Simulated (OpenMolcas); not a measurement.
# [CH3Cl5MoN]2− ([Mo(NMe)Cl5]2-): a chain of runs

Aim: a series of 10 runs (ROHF/ANO-RCC-MB, CASSCF(1,5)/ANO-RCC-VDZ, CASPT2[IPEA 0](1,5)/ANO-RCC-VDZ, PC-NEVPT2(1,5)/ANO-RCC-VDZ, MC-PDFT[tPBE](1,5)/ANO-RCC-VDZ, SC-NEVPT2(1,5)/ANO-RCC-VDZ, CASPT2[IPEA 0.5](1,5)/ANO-RCC-VDZ, CASPT2(1,5)/ANO-RCC-VDZ) of [CH3Cl5MoN]2− ([Mo(NMe)Cl5]2-). 

The results are computed with OpenMolcas 26.06.

**1. The molecule**

The species is [CH3Cl5MoN]2− (11 atoms), meant as a doublet with charge -2. As SMILES, `C[N]=[Mo-2]([Cl])([Cl])([Cl])([Cl])[Cl]`. The shape comes from GFN2-xTB, which is rough for such elements, and wasn't checked as a minimum.

Bond lengths: Mo1–N2 1.720 Å, N2–C3 1.386 Å, Mo1–Cl7 2.446 Å, Mo1–Cl8 2.471 Å, Mo1–Cl9 2.470 Å, Mo1–Cl10 2.471 Å, Mo1–Cl11 2.470 Å, C3–H4 1.095 Å, C3–H5 1.095 Å, C3–H6 1.095 Å. Some angles: Mo1–N2–C3 179.6°, N2–Mo1–Cl7 179.7°, N2–Mo1–Cl8 95.3°, N2–Mo1–Cl9 95.6°, N2–Mo1–Cl10 95.5°, N2–Mo1–Cl11 95.4°, Cl7–Mo1–Cl8 84.4°, Cl7–Mo1–Cl9 84.7°, Cl7–Mo1–Cl10 84.4°, Cl7–Mo1–Cl11 84.7°.

**2. A single-point energy at ROHF/ANO-RCC-MB (DKH2) (run 1)**

mol.xyz

```xyz
11

Mo     0.001870    -0.001330    -1.075050
N     -0.007240     0.005080     0.644490
C     -0.007040     0.003730     2.030620
H     -1.031440     0.151600     2.388390
H      0.376650    -0.959030     2.385000
H      0.634790     0.815830     2.388900
Cl     0.026410    -0.006950    -3.521090
Cl     2.463760     0.008000    -1.290980
Cl    -2.455040    -0.012870    -1.329390
Cl    -0.011680     2.457520    -1.321460
Cl     0.008960    -2.461570    -1.299440
```

step1.inp

```
* CH3Cl5MoN Hartree-Fock
>>> EXPORT MOLCAS_PRINT=2
&GATEWAY
COORD=mol.xyz
BASIS=ANO-RCC-MB
GROUP=NoSym
&SEWARD
&SCF
UHF
CHARGE=-2
SPIN=2
PRORBITALS=1 1
&RASSCF
FILEORB=$Project.UnaOrb
SPIN=2
NACTEL=1 0 0
INACTIVE=72
RAS2=1
OUTORBITALS=Canonical
ORBLISTING=Nothing
```

On the command line:

```sh
export MOLCAS_MEM=1860
pymolcas step1.inp > step1.log
```

Standard output:

```text
--- Start Module: gateway ---
[...]
--- Stop Module: gateway /rc=_RC_ALL_IS_WELL_ ---
[...]
      Basis functions           85
[...]
--- Start Module: scf ---
[...]
       Convergence after  27 Iterations
[...]
::    Total SCF energy                              -6444.4134306145
[...]
      Total spin, S                                     0.9059697482
[...]
--- Stop Module: scf /rc=_RC_ALL_IS_WELL_ ---
[...]
--- Start Module: rasscf ---
[...]
      Number of active orbitals                  1
[...]
      Spin quantum number                      0.5
[...]
      Active orbitals                            1
[...]
      Number of CSFs                             1
[...]
      Number of root(s) required                 1
[...]
      Convergence after 11 iterations
[...]
      printout of CI-coefficients larger than  0.05 for root  1
      energy=   -6444.379433
      conf/sym  1     Coeff  Weight
             1  u   1.00000 1.00000
      Natural orbitals and occupation numbers for root  1
      sym 1:   1.000000
      ************************************************************************************************************************
      *                                                    Final results                                                     *
[...]
::    RASSCF root number  1 Total energy:  -6444.37943262
[...]
      Total electronic charge=  145.000000
      Total            charge=   -2.000000
[...]
      Dipole Moment (debye):
      Origin of the operator (angstrom)=    0.0037   -0.0019   -1.2296
                   X= -4.3192E-02               Y=  7.9223E-03               Z=  7.3334E+00           Total=  7.3335E+00
      Center of Charge (angstrom)
[...]
--- Stop Module: rasscf /rc=_RC_ALL_IS_WELL_ ---
[...]
```

It took 30 s on 1 thread of Arm Neoverse V2, shared host; peak memory 0.48 GiB.

**3. The vertical excitations at CASSCF(1,5)/ANO-RCC-VDZ (DKH2, RICD fitting, 5 states averaged) (run 2)**

mol.xyz is that of step 2.

step2.input

```
* CH3Cl5MoN CASSCF

&GATEWAY
 Coord = mol.xyz
 Basis = ANO-RCC-MB
 Group = NoSym

&SEWARD

&RASSCF
 FileOrb = $CurrDir/step1.RasOrb
 Spin = 2
 Nactel = 1 0 0
 Inactive = 72
 Ras2 = 5
 CIRoot = 5 5 1
 OrbListing = Nothing
>>> COPY $Project.RunFile RUNFIL1
>>> COPY $Project.RasOrb INPORB

&GATEWAY
 Coord = mol.xyz
 Basis = ANO-RCC-VDZ
 Group = NoSym
 RICD

&SEWARD
>>> COPY $Project.RunFile RUNFIL2

&EXPBAS

&RASSCF
 FileOrb = $Project.ExpOrb
 Spin = 2
 Nactel = 1 0 0
 Inactive = 72
 Ras2 = 5
 CIRoot = 5 5 1
 OrbListing = Nothing
 OrbAppear = Compact
```

On the command line:

```sh
export MOLCAS_MEM=1860
pymolcas step2.input > step2.log
```

Standard output:

```text
--- Start Module: gateway ---
[...]
--- Stop Module: gateway /rc=_RC_ALL_IS_WELL_ ---
[...]
      Basis functions           85
[...]
      Number of active orbitals                  5
[...]
      Spin quantum number                      0.5
[...]
      Active orbitals                            5
[...]
      Number of CSFs                             5
[...]
      Number of root(s) required                 5
[...]
      Convergence after 14 iterations
[...]
      printout of CI-coefficients larger than  0.05 for root  1
      energy=   -6444.372302
      conf/sym  11111     Coeff  Weight
             1  u0000   0.99576 0.99154
             2  0u000   0.08128 0.00661
[...]
      Natural orbitals and occupation numbers for root  1
      sym 1:   1.000000  -0.000000   0.000000   0.000000  -0.000000
      Natural orbitals and occupation numbers for root  2
      sym 1:   0.000000   1.000000   0.000000  -0.000000   0.000000
      Natural orbitals and occupation numbers for root  3
      sym 1:  -0.000000  -0.000000   1.000000   0.000000   0.000000
[...]
::    RASSCF root number  1 Total energy:  -6444.37230222
::    RASSCF root number  2 Total energy:  -6444.29282940
[...]
      Basis functions          125
[...]
--- Start Module: expbas ---
[...]
--- Start Module: rasscf ---
[...]
      Convergence after 14 iterations
[...]
      Natural orbitals and occupation numbers for root  2
      sym 1:  -0.000000   0.000000   1.000000   0.000000   0.000000
      Natural orbitals and occupation numbers for root  3
      sym 1:  -0.000000   1.000000   0.000000   0.000000   0.000000
      Natural orbitals and occupation numbers for root  4
      sym 1:   0.000000   0.000000  -0.000000   1.000000   0.000000
      Natural orbitals and occupation numbers for root  5
      sym 1:  -0.000000  -0.000000  -0.000000   0.000000   1.000000
      ************************************************************************************************************************
      *                                                    Final results                                                     *
[...]
::    RASSCF root number  2 Total energy:  -6444.48160270
::    RASSCF root number  3 Total energy:  -6444.48154063
::    RASSCF root number  4 Total energy:  -6444.47016761
::    RASSCF root number  5 Total energy:  -6444.39198804
[...]
      Total electronic charge=  145.000000
      Total            charge=   -2.000000
[...]
      Dipole Moment (debye):
      Origin of the operator (angstrom)=    0.0037   -0.0019   -1.2296
                   X= -6.1338E-02               Y=  1.2741E-02               Z=  8.6210E+00           Total=  8.6212E+00
      Center of Charge (angstrom)
[...]
```

Run time: 46 s. Hardware: 1 thread of Arm Neoverse V2, shared host; peak memory 0.48 GiB.

The roots found:

```csv
excited state,energy (eV)
1,2.111
2,2.113
3,2.423
4,4.550
```

Runs 3 to 6 aren't shown in full; the table further down has their settings and results.

**4. The energy at CASPT2[IPEA 0](1,5)/ANO-RCC-VDZ (DKH2, RICD fitting, ipea shift 0 Eh, pt2 variant SS) (run 7)**

mol.xyz is that of step 3.

step7.inp

```
* CH3Cl5MoN CASPT2
>>> EXPORT MOLCAS_PRINT=2

&gateway
  coord
  mol.xyz
  basis
  ANO-RCC-VDZ
  group
  NoSym
  ricd

&seward

&rasscf
  fileorb
  $CurrDir/step2.RasOrb
  spin
  2
  nactel
  1 0 0
  inactive
  72
  ras2
  5
  orblisting
  Nothing
  orbappear
  Compact

&caspt2
  ipea
  0
  imaginary
  0.1
```

On the command line:

```sh
export MOLCAS_MEM=1860
pymolcas step7.inp > step7.log
```

Standard output:

```text
--- Start Module: gateway ---
[...]
--- Stop Module: gateway /rc=_RC_ALL_IS_WELL_ ---
[...]
      Basis functions          125
[...]
--- Start Module: rasscf ---
[...]
      Number of active orbitals                  5
[...]
      Spin quantum number                      0.5
[...]
      Active orbitals                            5
[...]
      Number of CSFs                             5
[...]
      Number of root(s) required                 1
[...]
      Convergence after 15 iterations
[...]
      printout of CI-coefficients larger than  0.05 for root  1
      energy=   -6444.565323
      conf/sym  11111     Coeff  Weight
             1  u0000   1.00000 1.00000
      Natural orbitals and occupation numbers for root  1
      sym 1:   1.000000   0.000000   0.000000   0.000000   0.000000
      ************************************************************************************************************************
      *                                                    Final results                                                     *
[...]
::    RASSCF root number  1 Total energy:  -6444.56532293
[...]
      Total electronic charge=  145.000000
      Total            charge=   -2.000000
[...]
      Dipole Moment (debye):
      Origin of the operator (angstrom)=    0.0037   -0.0019   -1.2296
                   X= -4.8792E-02               Y=  6.4641E-03               Z=  8.1107E+00           Total=  8.1108E+00
      Center of Charge (angstrom)
[...]
--- Stop Module: rasscf /rc=_RC_ALL_IS_WELL_ ---
[...]
--- Start Module: caspt2 ---
[...]
      E2 (Variational):          -0.7470416014
      Total energy:           -6445.3123645310
[...]
      Reference weight:           0.73444
[...]
::    CASPT2 Root  1     Total energy:  -6445.31236453
[...]
--- Stop Module: caspt2 /rc=_RC_ALL_IS_WELL_ ---
[...]
```

It took 22 s on 1 thread of Arm Neoverse V2, shared host; peak memory 0.29 GiB.

Runs 8 to 9 aren't shown in full; the table further down has their settings and results.

**5. The excited states at CASPT2(1,5)/ANO-RCC-VDZ (DKH2, RICD fitting, ipea shift 0.25 Eh, pt2 variant MS, real shift 0.2 Eh, 5 states averaged) (run 10)**

mol.xyz is that of step 4.

step10.input

```
* CH3Cl5MoN CASPT2
>>> EXPORT MOLCAS_PRINT=2

&GATEWAY
  Coord=mol.xyz
  Basis=ANO-RCC-VDZ
  Group=NoSym
  RICD

&SEWARD

&RASSCF
  FileOrb=$CurrDir/step2.RasOrb
  Spin=2
  Nactel=1 0 0
  Inactive=72
  Ras2=5
  CIRoot=5 5 1
  LevShft=0.1
  OrbListing=Nothing
  OrbAppear=Compact

&CASPT2
  Multistate=all
  Shift=0.2
```

On the command line:

```sh
export MOLCAS_MEM=1860
pymolcas step10.input > step10.log
```

Standard output:

```text
--- Start Module: gateway ---
[...]
--- Stop Module: gateway /rc=_RC_ALL_IS_WELL_ ---
[...]
      Basis functions          125
[...]
--- Start Module: rasscf ---
[...]
      Number of active orbitals                  5
[...]
      Spin quantum number                      0.5
[...]
      Active orbitals                            5
[...]
      Number of CSFs                             5
[...]
      Number of root(s) required                 5
[...]
      Convergence after  4 iterations
[...]
      printout of CI-coefficients larger than  0.05 for root  1
      energy=   -6444.559198
      conf/sym  11111     Coeff  Weight
             1  u0000   0.89178 0.79527
             3  00u00  -0.14056 0.01976
             4  000u0   0.42928 0.18428
[...]
      Natural orbitals and occupation numbers for root  1
      sym 1:   1.000000   0.000000  -0.000000   0.000000   0.000000
      Natural orbitals and occupation numbers for root  2
      sym 1:  -0.000000   0.000000   1.000000  -0.000000  -0.000000
      Natural orbitals and occupation numbers for root  3
      sym 1:  -0.000000   1.000000   0.000000  -0.000000  -0.000000
      Natural orbitals and occupation numbers for root  4
      sym 1:  -0.000000  -0.000000   1.000000   0.000000  -0.000000
      Natural orbitals and occupation numbers for root  5
      sym 1:  -0.000000  -0.000000   0.000000  -0.000000   1.000000
      ************************************************************************************************************************
      *                                                    Final results                                                     *
[...]
::    RASSCF root number  1 Total energy:  -6444.55919826
::    RASSCF root number  2 Total energy:  -6444.48160292
[...]
      Total electronic charge=  145.000000
      Total            charge=   -2.000000
[...]
      Dipole Moment (debye):
      Origin of the operator (angstrom)=    0.0037   -0.0019   -1.2296
                   X= -6.1339E-02               Y=  1.2741E-02               Z=  8.6211E+00           Total=  8.6213E+00
      Center of Charge (angstrom)
[...]
--- Stop Module: rasscf /rc=_RC_ALL_IS_WELL_ ---
[...]
--- Start Module: caspt2 ---
[...]
::    MS-CASPT2 Root  2     Total energy:  -6445.21002029
::    MS-CASPT2 Root  3     Total energy:  -6445.20708980
::    MS-CASPT2 Root  4     Total energy:  -6445.20693648
::    MS-CASPT2 Root  5     Total energy:  -6445.14485510
[...]
--- Stop Module: caspt2 /rc=_RC_ALL_IS_WELL_ ---
[...]
```

Wall time 31 s (1 thread of Arm Neoverse V2, shared host); peak memory 0.29 GiB.

The roots found:

```csv
excited state,energy (eV)
1,2.731
2,2.811
3,2.815
4,4.504
```

**6. The series**

```csv
run,level,integral approximation,task,energy (Eh),wall time
1,ROHF/ANO-RCC-MB (DKH2),none,energy,-6444.379433,30 s
2,"CASSCF(1,5)/ANO-RCC-VDZ (DKH2, RICD fitting, 5 states averaged)",RICD,excited,-6444.559199,46 s
3,"CASSCF(1,5)/ANO-RCC-VDZ (DKH2, RICD fitting, multiplet size 2, 5 states averaged)",RICD,magnetism,-6444.559198,15 s
4,"CASPT2[IPEA 0](1,5)/ANO-RCC-VDZ (DKH2, RICD fitting, ipea shift 0 Eh, multiplet size 2, pt2 variant MS, 5 states averaged)",RICD,magnetism,-6445.320848,32 s
5,"PC-NEVPT2(1,5)/ANO-RCC-VDZ (DKH2, RICD fitting, pt2 variant QD-PC-NEVPT2, 5 states averaged)",RICD,excited,-6445.293122,26 s
6,"MC-PDFT[tPBE](1,5)/ANO-RCC-VDZ (DKH2, RICD fitting, 5 states averaged)",RICD,excited,-6449.675418,26 s
7,"CASPT2[IPEA 0](1,5)/ANO-RCC-VDZ (DKH2, RICD fitting, ipea shift 0 Eh, pt2 variant SS)",RICD,energy,-6445.312365,22 s
8,"SC-NEVPT2(1,5)/ANO-RCC-VDZ (DKH2, RICD fitting, pt2 variant SC-NEVPT2)",RICD,energy,-6445.277305,20 s
9,"CASPT2[IPEA 0.5](1,5)/ANO-RCC-VDZ (DKH2, RICD fitting, ipea shift 0.5 Eh, pt2 variant XMS, 3 states averaged, sigma2 shift 0.3)",RICD,excited,-6445.349230,25 s
10,"CASPT2(1,5)/ANO-RCC-VDZ (DKH2, RICD fitting, ipea shift 0.25 Eh, pt2 variant MS, real shift 0.2 Eh, 5 states averaged)",RICD,excited,-6445.310390,31 s
```

**7. Outcome**

| quantity | value |
| --- | --- |
| run 10, CASPT2(1,5)/ANO-RCC-VDZ: energy of the lowest of 5 roots | -6445.31039 Eh |
| run 10, CASPT2(1,5)/ANO-RCC-VDZ: lowest excitation energy within this active space | 2.73 eV |

What this shows: In run 1 the basis is minimal, so the values are rough. All runs together took 4.6 min, the longest 46 s.
